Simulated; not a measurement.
# P: what a guessed cell relaxes into, part 3 of 4

Where does this trial cell of P go when cell and atoms are let free?

DFT PBE, scalar-relativistic, plane waves, PAW. The steps go on from the part before.

## Step 4: Another rough relaxation

The end of the coarse run is made exact in the group found at a tolerance of 0.06 Å and reduced to its primitive cell, now 3 atoms.

Input file input.yaml:

```yaml
crystal:
  lattice:
    - [2.3633597002, -2.7507954784, 0.0]
    - [2.3633597002, 2.7507954784, 0.0]
    - [0.0, 0.0, 3.6525504931]
  atoms:
    - { symbol: P, position: [0.2221460828, 0.7778539172, 0.5] }
    - { symbol: P, position: [0.7778539172, 0.2221460828, 0.5] }
    - { symbol: P, position: [0.5, 0.5, 0.0] }
basis:
  ecutwfc: 420
kpoints:
  mp_grid: { grid: [6, 6, 6] }
hamiltonian:
  xc: pbe
scf:
  occupations: { method: gaussian, width: 0.1 }
  lower_state_search: "off"
output:
  forces: true
  stress: true
  eigenvalues: true
relax:
  adjacent_minimum: "off"
  f_tol: 0.04
  max_steps: 70
  cell: { stress_tol: 0.4 }
```

Started as:

```
$ dft run input.yaml --threads 1 --pin off --max-ram 2560MiB --backend cpu --events-out ev --progress --plain --runs-dir out
```

What it wrote:

```text
Warning: RAYON_NUM_THREADS=1 ignored (pool sized by the plan → 1); use --threads N
Engine: dft, x86_64-unknown-linux-gnu
Pseudopotentials: kind: paw
Pseudopotential: P, paw, valence charge 5, recommended cutoff 420 eV (normal), P.paw
Functional definition: PBE
  parameter kappa = 0.804
  parameter beta = 0.06672455060314922
  exchange = pbe_x(kappa = kappa, mu = beta*pi^2/3)
  correlation = pbe_c(beta = beta)
Crystal: 3 atoms, lattice volume = 47.491 Å³
Basis set: ecut = 420 eV, 915 PW (Γ), exchange–correlation on 50×50×50 points (8 copies of the dense FFT grid, shifted against one another)
Bands: 12, of which v1, the nominal top of the filled ones, is band 8 counted from 1 (7 counted from 0)
Symmetry: 8 space group operations
Space group: Cmmm (ITA 65), of the structure as read, at distance tolerance 3.6e-5 Å
k-points: 52 of 216
Non-local potential: P, projectors of the file, l = 0: 2, l = 1: 2, l = 2: 2
PAW form: soft (Blöchl's): semilocal exchange-correlation on the pseudo side does not see the compensation charge
PAW one-centre angular grid: P, 110 points (default); XC on 64 Gauss nodes
Initial density: superposition of atomic densities (neutral atoms: chi_scale 0, normalization atom), corrected by the library's trained network
Initial wavefunctions: pseudopotential atomic-orbital guess
Functional: x = pbe(κ = 0.804, μ = 0.2195149727645171), c = pbe(β = 0.06672455060314922)
SCF iter   1: F=—  HF=-2265.571856 eV  |F-HF|=—  |Δ(HF+E_count)|=         —  Δρ=5.09e-3  dr2=1.47e-2  ethr=1.77e-3  ⟨swp⟩=6.3  Hψ=4588  notcnv=0
preconditioner: auto → none  [metal: Δε(μ)=0.043 eV  Ē_g=9.823 eV  σ=0.100 eV  W_gap=0.24  n_scr=6 (ndim 8)  ℏωp=20.9 eV  f_vac=0.000  D(μ)=2.17/eV (n_scr^D=22)  sad-step TF]
SCF iter   2: F=—  HF=-2265.570131 eV  |F-HF|=—  |Δ(HF+E_count)|=   1.73e-3  Δρ=3.21e-3  dr2=6.90e-3  ethr=9.81e-5  ⟨swp⟩=1.5  Hψ=1076  notcnv=0
SCF iter   3: F=—  HF=-2265.568694 eV  |F-HF|=—  |Δ(HF+E_count)|=   1.44e-3  Δρ=4.48e-4  dr2=5.77e-5  ethr=4.60e-5  ⟨swp⟩=2.5  Hψ=880  notcnv=0
SCF iter   4: F=—  HF=-2265.568712 eV  |F-HF|=—  |Δ(HF+E_count)|=   1.79e-5  Δρ=8.83e-5  dr2=5.55e-6  ethr=3.84e-7  ⟨swp⟩=2.1  Hψ=1005  notcnv=0
SCF iter   5: F=—  HF=-2265.568711 eV  |F-HF|=—  |Δ(HF+E_count)|=   1.04e-6  Δρ=2.03e-5  dr2=1.68e-7  ethr=3.70e-8  ⟨swp⟩=2.7  Hψ=1009  notcnv=0
SCF iter   6: F=-2265.568711 eV  HF=-2265.568711 eV  |F-HF|=1.70e-9  |Δ(HF+E_count)|=   8.59e-9  Δρ=3.09e-6  dr2=2.62e-9  ethr=6.67e-10  ⟨swp⟩=8.0  Hψ=3524  notcnv=0
SCF 1 converged in 6 iterations: F = -2265.568711 eV  dr2 = 2.62e-9
relax step   1: F+E_penalty+E_count = -2265.56871097 eV  Δ(F+E_penalty+E_count) = +0.000e0 eV  max|allowed force component| = 2.433e-1 eV/Å  Δτ_max = 0.0000 Å  P = +0.979 GPa  Ω = 47.491 Å³  (6 SCF iters, dr2 threshold 1.00e-7 eV, accepted)
Crystal: 3 atoms, lattice volume = 47.759 Å³
Basis set: ecut = 420 eV, 929 PW (Γ), exchange–correlation on 50×50×50 points (8 copies of the dense FFT grid, shifted against one another)
Initial density: handed on by an earlier stage of this run
Initial wavefunctions: those handed on with the density
iter 1 solved again at ethr=6.40e-6 eV; its pass at ethr=3.10e-3 eV (dr2=9.60e-4 eV) is discarded
SCF iter   1: F=—  HF=-2265.598694 eV  |F-HF|=—  |Δ(HF+E_count)|=         —  Δρ=1.67e-3  dr2=9.72e-4  ethr=6.40e-6  ⟨swp⟩=2.0  Hψ=5313  notcnv=0
preconditioner: auto → none  [metal: Δε(μ)=0.012 eV  Ē_g=9.793 eV  σ=0.100 eV  W_gap=0.07  n_scr=6 (ndim 8)  ℏωp=20.8 eV  f_vac=0.000  D(μ)=1.73/eV (n_scr^D=16)]
SCF iter   2: F=—  HF=-2265.598456 eV  |F-HF|=—  |Δ(HF+E_count)|=   2.38e-4  Δρ=6.67e-4  dr2=1.37e-4  ethr=6.40e-6  ⟨swp⟩=1.0  Hψ=625  notcnv=0
SCF iter   3: F=—  HF=-2265.598455 eV  |F-HF|=—  |Δ(HF+E_count)|=   1.02e-6  Δρ=7.73e-5  dr2=2.14e-6  ethr=9.13e-7  ⟨swp⟩=2.3  Hψ=1021  notcnv=0
SCF iter   4: F=—  HF=-2265.598455 eV  |F-HF|=—  |Δ(HF+E_count)|=   2.23e-7  Δρ=2.51e-5  dr2=4.49e-7  ethr=1.43e-8  ⟨swp⟩=2.1  Hψ=1018  notcnv=0
iter 5 did not close the SCF: its close was put off for the readings that it lacked (scf_convergence_deferred on its scf_iter line)
SCF iter   5: F=-2265.598455 eV  HF=-2265.598455 eV  |F-HF|=8.48e-9  |Δ(HF+E_count)|=   1.43e-7  Δρ=6.28e-6  dr2=1.73e-8  ethr=3.00e-9  ⟨swp⟩=2.3  Hψ=947  notcnv=0
SCF iter   6: F=-2265.598455 eV  HF=-2265.598455 eV  |F-HF|=1.54e-10  |Δ(HF+E_count)|=   5.28e-9  Δρ=1.17e-6  dr2=5.16e-10  ethr=1.15e-10  ⟨swp⟩=3.5  Hψ=2931  notcnv=0
SCF 2 converged in 6 iterations: F = -2265.598455 eV  dr2 = 5.16e-10
relax step   2: F+E_penalty+E_count = -2265.59845530 eV  Δ(F+E_penalty+E_count) = -2.974e-2 eV  max|allowed force component| = 1.152e-1 eV/Å  Δτ_max = 0.0098 Å  P = +0.316 GPa  Ω = 47.759 Å³  energy of the carried Pulay correction = -4.339e-5 eV  (6 SCF iters, dr2 threshold 3.00e-7 eV, accepted)
Crystal: 3 atoms, lattice volume = 47.724 Å³
Basis set: ecut = 420 eV, 939 PW (Γ), exchange–correlation on 50×50×50 points (8 copies of the dense FFT grid, shifted against one another)
iter 1 solved again at ethr=2.83e-5 eV; its pass at ethr=3.10e-3 eV (dr2=4.25e-3 eV) is discarded
SCF iter   1: F=—  HF=-2265.617353 eV  |F-HF|=—  |Δ(HF+E_count)|=         —  Δρ=3.24e-3  dr2=4.41e-3  ethr=2.83e-5  ⟨swp⟩=2.1  Hψ=5284  notcnv=0
preconditioner: auto → none  [metal: Δε(μ)=0.037 eV  Ē_g=9.814 eV  σ=0.100 eV  W_gap=0.20  n_scr=6 (ndim 8)  ℏωp=20.8 eV  f_vac=0.000  D(μ)=1.51/eV (n_scr^D=8)]
SCF iter   2: F=—  HF=-2265.616258 eV  |F-HF|=—  |Δ(HF+E_count)|=   1.09e-3  Δρ=1.23e-3  dr2=5.18e-4  ethr=2.83e-5  ⟨swp⟩=1.5  Hψ=757  notcnv=0
SCF iter   3: F=—  HF=-2265.616194 eV  |F-HF|=—  |Δ(HF+E_count)|=   6.38e-5  Δρ=1.70e-4  dr2=9.80e-6  ethr=3.45e-6  ⟨swp⟩=2.2  Hψ=1009  notcnv=0
SCF iter   4: F=—  HF=-2265.616209 eV  |F-HF|=—  |Δ(HF+E_count)|=   1.48e-5  Δρ=4.32e-5  dr2=1.31e-6  ethr=6.53e-8  ⟨swp⟩=2.6  Hψ=1033  notcnv=0
iter 5 did not close the SCF: its close was put off for the readings that it lacked (scf_convergence_deferred on its scf_iter line)
SCF iter   5: F=-2265.616209 eV  HF=-2265.616209 eV  |F-HF|=4.39e-10  |Δ(HF+E_count)|=   2.89e-7  Δρ=7.12e-6  dr2=1.90e-8  ethr=8.76e-9  ⟨swp⟩=2.3  Hψ=956  notcnv=0
SCF iter   6: F=-2265.616209 eV  HF=-2265.616209 eV  |F-HF|=3.56e-10  |Δ(HF+E_count)|=   4.73e-9  Δρ=1.69e-6  dr2=7.82e-10  ethr=1.27e-10  ⟨swp⟩=3.6  Hψ=3010  notcnv=0
SCF 3 converged in 6 iterations: F = -2265.616209 eV  dr2 = 7.82e-10
relax step   3: F+E_penalty+E_count = -2265.61620884 eV  Δ(F+E_penalty+E_count) = -1.775e-2 eV  max|allowed force component| = 6.166e-2 eV/Å  Δτ_max = 0.0125 Å  P = +1.108 GPa  Ω = 47.724 Å³  energy of the carried Pulay correction = -3.777e-5 eV  (6 SCF iters, dr2 threshold 3.00e-7 eV, accepted)
Crystal: 3 atoms, lattice volume = 48.140 Å³
Basis set: ecut = 420 eV, 947 PW (Γ), exchange–correlation on 50×50×50 points (8 copies of the dense FFT grid, shifted against one another)
iter 1 solved again at ethr=9.39e-6 eV; its pass at ethr=3.10e-3 eV (dr2=1.41e-3 eV) is discarded
SCF iter   1: F=—  HF=-2265.622433 eV  |F-HF|=—  |Δ(HF+E_count)|=         —  Δρ=1.60e-3  dr2=1.44e-3  ethr=9.39e-6  ⟨swp⟩=2.0  Hψ=5090  notcnv=0
preconditioner: auto → none  [metal: Δε(μ)=0.023 eV  Ē_g=9.752 eV  σ=0.100 eV  W_gap=0.13  n_scr=6 (ndim 8)  ℏωp=20.7 eV  f_vac=0.000  D(μ)=0.82/eV (n_scr^D=4)]
SCF iter   2: F=—  HF=-2265.622143 eV  |F-HF|=—  |Δ(HF+E_count)|=   2.90e-4  Δρ=6.16e-4  dr2=1.82e-4  ethr=9.39e-6  ⟨swp⟩=1.4  Hψ=663  notcnv=0
SCF iter   3: F=—  HF=-2265.622130 eV  |F-HF|=—  |Δ(HF+E_count)|=   1.35e-5  Δρ=9.60e-5  dr2=3.42e-6  ethr=1.22e-6  ⟨swp⟩=2.3  Hψ=931  notcnv=0
iter 4 did not close the SCF: its close was put off for the readings that it lacked (scf_convergence_deferred on its scf_iter line)
SCF iter   4: F=-2265.622130 eV  HF=-2265.622130 eV  |F-HF|=1.06e-7  |Δ(HF+E_count)|=   5.61e-7  Δρ=2.03e-5  dr2=2.34e-7  ethr=2.28e-8  ⟨swp⟩=2.6  Hψ=1020  notcnv=0
iter 5 did not close the SCF: its close was put off for the readings that it lacked (scf_convergence_deferred on its scf_iter line)
SCF iter   5: F=-2265.622130 eV  HF=-2265.622130 eV  |F-HF|=3.01e-9  |Δ(HF+E_count)|=   3.20e-8  Δρ=3.77e-6  dr2=3.24e-9  ethr=1.56e-9  ⟨swp⟩=2.1  Hψ=956  notcnv=0
SCF iter   6: F=-2265.622130 eV  HF=-2265.622130 eV  |F-HF|=1.27e-10  |Δ(HF+E_count)|=   3.71e-9  Δρ=6.72e-7  dr2=9.43e-11  ethr=2.16e-11  ⟨swp⟩=3.2  Hψ=2955  notcnv=0
SCF 4 converged in 6 iterations: F = -2265.622130 eV  dr2 = 9.43e-11
relax step   4: F+E_penalty+E_count = -2265.62213033 eV  Δ(F+E_penalty+E_count) = -5.921e-3 eV  max|allowed force component| = 1.467e-2 eV/Å  Δτ_max = 0.0107 Å  P = +0.337 GPa  Ω = 48.140 Å³  energy of the carried Pulay correction = -1.049e-4 eV  (6 SCF iters, dr2 threshold 3.00e-7 eV, accepted)
Crystal: 3 atoms, lattice volume = 48.335 Å³
Basis set: ecut = 420 eV, 951 PW (Γ), exchange–correlation on 50×50×50 points (8 copies of the dense FFT grid, shifted against one another)
iter 1 solved again at ethr=1.05e-6 eV; its pass at ethr=3.10e-3 eV (dr2=1.57e-4 eV) is discarded
SCF iter   1: F=—  HF=-2265.623261 eV  |F-HF|=—  |Δ(HF+E_count)|=         —  Δρ=5.63e-4  dr2=1.52e-4  ethr=1.05e-6  ⟨swp⟩=3.0  Hψ=5054  notcnv=0
preconditioner: auto → none  [metal: Δε(μ)=0.079 eV  Ē_g=9.719 eV  σ=0.100 eV  W_gap=0.42  n_scr=6 (ndim 8)  ℏωp=20.7 eV  f_vac=0.000  D(μ)=1.03/eV (n_scr^D=6)]
SCF iter   2: F=—  HF=-2265.623248 eV  |F-HF|=—  |Δ(HF+E_count)|=   1.31e-5  Δρ=2.52e-4  dr2=2.48e-5  ethr=1.01e-6  ⟨swp⟩=1.2  Hψ=649  notcnv=0
SCF iter   3: F=—  HF=-2265.623245 eV  |F-HF|=—  |Δ(HF+E_count)|=   2.76e-6  Δρ=3.66e-5  dr2=8.28e-7  ethr=1.66e-7  ⟨swp⟩=2.2  Hψ=932  notcnv=0
iter 4 did not close the SCF: its close was put off for the readings that it lacked (scf_convergence_deferred on its scf_iter line)
SCF iter   4: F=-2265.623245 eV  HF=-2265.623245 eV  |F-HF|=1.23e-8  |Δ(HF+E_count)|=   1.53e-7  Δρ=9.11e-6  dr2=1.83e-8  ethr=5.52e-9  ⟨swp⟩=2.5  Hψ=1002  notcnv=0
iter 5 did not close the SCF: its close was put off for the readings that it lacked (scf_convergence_deferred on its scf_iter line)
SCF iter   5: F=-2265.623245 eV  HF=-2265.623245 eV  |F-HF|=2.26e-10  |Δ(HF+E_count)|=   1.28e-8  Δρ=1.09e-6  dr2=2.51e-10  ethr=1.22e-10  ⟨swp⟩=2.5  Hψ=1049  notcnv=0
SCF iter   6: F=-2265.623245 eV  HF=-2265.623245 eV  |F-HF|=3.18e-12  |Δ(HF+E_count)|=  2.50e-10  Δρ=1.36e-7  dr2=5.35e-12  ethr=1.67e-12  ⟨swp⟩=2.5  Hψ=2818  notcnv=0
SCF 5 converged in 6 iterations: F = -2265.623245 eV  dr2 = 5.35e-12
relax step   5: F+E_penalty+E_count = -2265.62324475 eV  Δ(F+E_penalty+E_count) = -1.114e-3 eV  max|allowed force component| = 2.629e-2 eV/Å  Δτ_max = 0.0021 Å  P = -0.164 GPa  Ω = 48.335 Å³  energy of the carried Pulay correction = -1.361e-4 eV  (6 SCF iters, dr2 threshold 3.00e-7 eV, accepted)
Crystal: 3 atoms, lattice volume = 48.164 Å³
Basis set: ecut = 420 eV, 935 PW (Γ), exchange–correlation on 50×50×50 points (8 copies of the dense FFT grid, shifted against one another)
iter 1 solved again at ethr=2.51e-7 eV; its pass at ethr=3.10e-3 eV (dr2=3.77e-5 eV) is discarded
SCF iter   1: F=—  HF=-2265.623698 eV  |F-HF|=—  |Δ(HF+E_count)|=         —  Δρ=3.10e-4  dr2=3.95e-5  ethr=2.51e-7  ⟨swp⟩=3.1  Hψ=4999  notcnv=0
preconditioner: auto → none  [metal: Δε(μ)=0.038 eV  Ē_g=9.736 eV  σ=0.100 eV  W_gap=0.21  n_scr=6 (ndim 8)  ℏωp=20.7 eV  f_vac=0.000  D(μ)=1.13/eV (n_scr^D=6)]
SCF iter   2: F=—  HF=-2265.623701 eV  |F-HF|=—  |Δ(HF+E_count)|=   3.41e-6  Δρ=1.29e-4  dr2=5.13e-6  ethr=2.51e-7  ⟨swp⟩=2.1  Hψ=960  notcnv=0
iter 3 did not close the SCF: its close was put off for the readings that it lacked (scf_convergence_deferred on its scf_iter line)
SCF iter   3: F=-2265.623701 eV  HF=-2265.623701 eV  |F-HF|=1.94e-8  |Δ(HF+E_count)|=   1.43e-7  Δρ=2.50e-5  dr2=2.24e-7  ethr=3.42e-8  ⟨swp⟩=1.9  Hψ=867  notcnv=0
iter 4 did not close the SCF: its close was put off for the readings that it lacked (scf_convergence_deferred on its scf_iter line)
SCF iter   4: F=-2265.623701 eV  HF=-2265.623701 eV  |F-HF|=3.95e-9  |Δ(HF+E_count)|=   2.21e-8  Δρ=6.00e-6  dr2=1.04e-8  ethr=1.49e-9  ⟨swp⟩=2.6  Hψ=995  notcnv=0
iter 5 did not close the SCF: its close was put off for the readings that it lacked (scf_convergence_deferred on its scf_iter line)
SCF iter   5: F=-2265.623701 eV  HF=-2265.623701 eV  |F-HF|=2.41e-11  |Δ(HF+E_count)|=   5.00e-9  Δρ=6.31e-7  dr2=1.58e-10  ethr=6.96e-11  ⟨swp⟩=2.2  Hψ=1016  notcnv=0
SCF iter   6: F=-2265.623701 eV  HF=-2265.623701 eV  |F-HF|=2.27e-12  |Δ(HF+E_count)|=  7.00e-11  Δρ=8.97e-8  dr2=2.19e-12  ethr=1.05e-12  ⟨swp⟩=2.8  Hψ=2942  notcnv=0
SCF 6 converged in 6 iterations: F = -2265.623701 eV  dr2 = 2.19e-12
relax step   6: F+E_penalty+E_count = -2265.62370134 eV  Δ(F+E_penalty+E_count) = -4.566e-4 eV  max|allowed force component| = 1.533e-2 eV/Å  Δτ_max = 0.0005 Å  P = +0.068 GPa  Ω = 48.164 Å³  energy of the carried Pulay correction = -1.086e-4 eV  (6 SCF iters, dr2 threshold 3.00e-7 eV, accepted)
Basis set: ecut = 420 eV, 935 PW (Γ), exchange–correlation on 50×50×48 points (8 copies of the dense FFT grid, shifted against one another)
Initial wavefunctions: pseudopotential atomic-orbital guess (no wavefunctions were taken with the density)
iter 1 solved again at ethr=2.05e-7 eV; its pass at ethr=3.10e-3 eV (dr2=3.08e-5 eV) is discarded
SCF iter   1: F=—  HF=-2265.624124 eV  |F-HF|=—  |Δ(HF+E_count)|=         —  Δρ=4.88e-5  dr2=1.03e-7  ethr=2.05e-7  ⟨swp⟩=3.6  Hψ=6604  notcnv=0
preconditioner: auto → none  [metal: Δε(μ)=0.037 eV  Ē_g=9.735 eV  σ=0.100 eV  W_gap=0.21  n_scr=6 (ndim 8)  ℏωp=20.7 eV  f_vac=0.000  D(μ)=1.13/eV (n_scr^D=6)]
SCF iter   2: F=—  HF=-2265.624130 eV  |F-HF|=—  |Δ(HF+E_count)|=   5.38e-6  Δρ=2.49e-5  dr2=2.66e-8  ethr=6.88e-10  ⟨swp⟩=2.5  Hψ=1082  notcnv=0
iter 3 did not close the SCF: its close was put off for the readings that it lacked (scf_convergence_deferred on its scf_iter line)
SCF iter   3: F=-2265.624130 eV  HF=-2265.624130 eV  |F-HF|=8.64e-12  |Δ(HF+E_count)|=   3.06e-7  Δρ=7.27e-7  dr2=1.76e-10  ethr=1.77e-10  ⟨swp⟩=2.0  Hψ=1033  notcnv=0
iter 4 did not close the SCF: its close was put off for the readings that it lacked (scf_convergence_deferred on its scf_iter line)
SCF iter   4: F=-2265.624130 eV  HF=-2265.624130 eV  |F-HF|=6.82e-12  |Δ(HF+E_count)|=  5.37e-11  Δρ=1.71e-7  dr2=5.87e-12  ethr=1.17e-12  ⟨swp⟩=2.9  Hψ=1037  notcnv=0
iter 5 did not close the SCF: its close was put off for the readings that it lacked (scf_convergence_deferred on its scf_iter line)
SCF iter   5: F=-2265.624130 eV  HF=-2265.624130 eV  |F-HF|=0.00e0  |Δ(HF+E_count)|=  7.73e-12  Δρ=3.74e-8  dr2=6.44e-13  ethr=1.00e-12  ⟨swp⟩=1.1  Hψ=630  notcnv=0
iter 6 did not close the SCF: its close was put off for the readings that it lacked (scf_convergence_deferred on its scf_iter line)
SCF iter   6: F=-2265.624130 eV  HF=-2265.624130 eV  |F-HF|=0.00e0  |Δ(HF+E_count)|=    0.00e0  Δρ=1.01e-8  dr2=2.86e-14  ethr=1.00e-12  ⟨swp⟩=1.1  Hψ=628  notcnv=0
SCF iter   7: F=-2265.624130 eV  HF=-2265.624130 eV  |F-HF|=4.55e-13  |Δ(HF+E_count)|=  4.55e-13  Δρ=2.23e-9  dr2=1.41e-15  ethr=1.00e-12  ⟨swp⟩=3.0  Hψ=2455  notcnv=0
SCF 7 converged in 7 iterations: F = -2265.624130 eV  dr2 = 1.41e-15
relax step   7: F+E_penalty+E_count = -2265.62412990 eV  Δ(F+E_penalty+E_count) = -4.286e-4 eV  max|allowed force component| = 1.527e-2 eV/Å  Δτ_max = 0.0000 Å  P = +0.088 GPa  Ω = 48.164 Å³  stress off target by 2.89e-1 GPa  SCF on the basis re-selected at this cell (its energy is not comparable with the rows above)  (7 SCF iters)
basis re-selected at this cell: Δ(F+E_penalty+E_count) = -4.286e-4 eV, ΔP = +0.020 GPa vs the last step (what re-selecting the basis moved, of the pressure what is left beyond the Pulay correction that the steps carried, after the strain that the cell walked since its last selection, with what the two solves' SCF thresholds leave and, on support functions, any second-order correction that the steps lacked; it is no measure of the basis error at this ecutwfc). The dense FFT grid was sized anew with the basis: this SCF ran on 25×25×24 points, the steps before it on 25×25×25, so part of this shift can come from that change (see relax.cell in the input reference). This SCF's stress stands 2.89e-1 GPa from its target on what of the cell is left free (relax.cell.stress_tol is 4.00e-1 GPa) and its largest allowed force component is 1.53e-2 eV/Å (relax.f_tol is 4.00e-2 eV/Å): within both
SCF converged after 7 iterations
Free energy (F): -2265.624130 eV
Harris-Foulkes:  -2265.624130 eV  (|F-HF|=4.55e-13)
Internal energy: -2265.618477 eV  (E = F + TS)
E sigma→0 (E₀):  -2265.621303 eV
Entropy (-TS):   -0.005653 eV (-1.884 meV/atom)
Fermi energy:    9.555582 eV
--- Per-component energies (eV) ---
  E_band       = 45.789044
  E_kinetic    = 210.548915
  E_local      = -113.686036  (includes V_loc(G=0)·N_el)
  E_nonlocal   = 100.473935
  E_hartree    = 26.567168
  E_xc         = -184.280400
  E_vxc        = -182.349727  (∫ρ·V_xc dr)
  E_paw        = -1707.651394  (= ΣΔE_a)
  E_vpaw       = -22.332391  (= ΣTr[D̂ρ^β])
  E_aug_tail   = 0.000011  (compensation charges beyond the density's cutoff)
  E_ewald      = -597.590676
  E_smearing   = -0.005653  (= −TS)
  E_closure    = 0.000000  (closes the sum)
  Σ components = -2265.624130   (vs F -2265.624130, Δ=0.00e0)
--- Forces (eV/Å), atoms counted from 1 ---
  atom   1  P     -0.00000000    -0.01526910     0.00000000
  atom   2  P      0.00000000     0.01526910     0.00000000
  atom   3  P     -0.00000000    -0.00000000     0.00000000
  max |Σ_I F_I| component: 1.63e-30 eV/Å
--- Stress (GPa, compression-positive) ---
        0.064346       0.000000      -0.000000
        0.000000       0.288840       0.000000
       -0.000000       0.000000      -0.090218
  P = ⅓ Tr σ = 0.0877 GPa (0.877 kbar)
--- Band table (eV; the first three rows and the last of 52) ---
  k-point 0: bands = ["-6.3864", "1.6317", "1.6923", "4.5180", "4.5454", "7.3892", "7.5198", "10.1408", "10.9570", "13.0400", "13.3569", "13.8097"]
  k-point 1: bands = ["-6.1072", "0.7178", "1.8952", "4.0876", "4.6969", "7.6671", "8.8488", "9.1467", "11.0515", "12.1745", "13.4187", "13.8954"]
  k-point 2: bands = ["-5.3273", "-1.2526", "2.6204", "4.3057", "5.0415", "6.7918", "8.4517", "9.4377", "11.5233", "12.0730", "12.5978", "13.4065"]
  k-point 51: bands = ["-1.4497", "-0.6936", "-0.3971", "1.4251", "2.7471", "3.0127", "6.4459", "7.1000", "14.5717", "16.7735", "16.8050", "17.5661"]
--- Relaxed structure (6 steps of the walk, 6 accepted, 1 SCFs on fresh bases) ---
  F+E_penalty+E_count = -2265.62412990 eV   max|allowed force component| = 1.527e-2 eV/Å   (the final SCF, on the basis selected at the relaxed cell)
  cell:  # Å, volume = 48.1637 Å³
    - [2.450536390444398, -2.795434588602085, 0.0]
    - [2.450536390444398, 2.795434588602085, 0.0]
    - [0.0, 0.0, 3.5154365510834618]
  atoms:
    - { symbol: P, position: [0.215852023893638, 0.784147976106362, 0.5] }
    - { symbol: P, position: [0.784147976106362, 0.215852023893638, 0.5] }
    - { symbol: P, position: [0.5, 0.5, 0.0] }
```

It took 9.6 s on 1 thread of Intel Xeon Platinum 8488C (Sapphire Rapids), shared host; peak memory 0.38 GiB.

Relaxation path:

| step | E - E(step 1) (eV/cell) | largest force component (eV/Å) | pressure (GPa) | volume (Å³) |
| --- | --- | --- | --- | --- |
| 1 | 0.0000 | 0.2433 | 0.98 | 47.49 |
| 2 | -0.0297 | 0.1152 | 0.32 | 47.76 |
| 3 | -0.0475 | 0.0617 | 1.11 | 47.72 |
| 4 | -0.0534 | 0.0147 | 0.34 | 48.14 |
| 5 | -0.0545 | 0.0263 | -0.16 | 48.33 |
| 6 | -0.0550 | 0.0153 | 0.07 | 48.16 |
| 7 | -0.0554 | 0.0153 | 0.09 | 48.16 |

Step 1 is the start. Step 7 repeats the geometry before it on a plane-wave basis chosen anew for that cell, so its energy need not be comparable with the rows above.

Lengths and angles in the start's conventional setting:

|  | before | after | change |
| --- | --- | --- | --- |
| a (Å) | 4.727 | 4.901 | +3.7 % |
| b (Å) | 5.502 | 5.591 | +1.6 % |
| c (Å) | 3.653 | 3.515 | -3.8 % |
| volume (Å³/atom) | 15.83 | 16.05 | +1.4 % |
| shortest distance (Å) | 2.382 | 2.369 | -0.5 % |
| space group (0.01 Å) | Cmmm | Cmmm | same |

Forces and stress were held to the start's 8 operations: a distortion of lower symmetry was not tested.

(Part 3 of 4 ends here.)
